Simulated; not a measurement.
# MnPt: the cost of one run

Program: an electronic-structure code. Level of theory: DFT PBEsol, scalar-relativistic, plane waves, PAW. These are calculated values, not measurements.

2 further runs of the same task are left out: 2 set aside as unsound or not needed.

### 1 The system as given

The structure is tetragonal, space group P4/mmm (No. 123). Conventional cell: a = 2.624 Å, b = 2.624 Å, c = 3.615 Å, α = 90.00°, β = 90.00°, γ = 90.00°. Mn (site symmetry 4/mmm) is surrounded by 8 Ir at 2.59 Å and 4 Mn at 2.62 Å. Around Ir (site symmetry 4/mmm) lie 8 Mn at 2.59 Å and 4 Ir at 2.62 Å.

As a file:

```xyz
2
Lattice="2.6243 0.0000 0.0000 0.0000 2.6243 0.0000 0.0000 0.0000 3.6145" Properties=species:S:1:pos:R:3 pbc="T T T"
Mn    1.3122    1.3122    1.8073
Ir    0.0000    0.0000    0.0000
```

It goes back to an entry of the Materials Project, which need not be the stable form.

It is the result of an earlier relaxation at this level (volume 12.45 Å³/atom; gap on the mesh: none (metal), site moments up to 1.2 μB).

### 2 Ir → Pt: the starting cell

MnPt starts from the relaxed positions of MnIr, with all lengths scaled by 0.988, a guess from tabulated radii. Atoms that may carry a moment start with parallel spins.

### 3 Probe: one point at the start (MnPt)

Contents of input.yaml:

```yaml
crystal:
  lattice:
    - [2.5924689595, 0.0, 0.0]
    - [0.0, 2.5924689595, 0.0]
    - [0.0, 0.0, 3.5706329919]
  atoms:
    - { symbol: Mn, position: [0.5, 0.5, 0.5], spin: 4.0 }
    - { symbol: Pt, position: [0.0, 0.0, 0.0] }
basis:
  ecutwfc: 420
kpoints:
  mp_grid: { grid: [8, 8, 6] }
hamiltonian:
  xc: pbesol
scf:
  occupations: { method: gaussian, width: 0.1 }
  lower_state_search: "off"
output:
  forces: true
  stress: true
  eigenvalues: true
  populations: true
magnetization:
  spin_polarized: true
```

**Question.** How long does this run take on 1 thread of an Arm CPU, shared host, and how much memory does it need?

About 9.1 s, with a peak of 0.31 GiB.
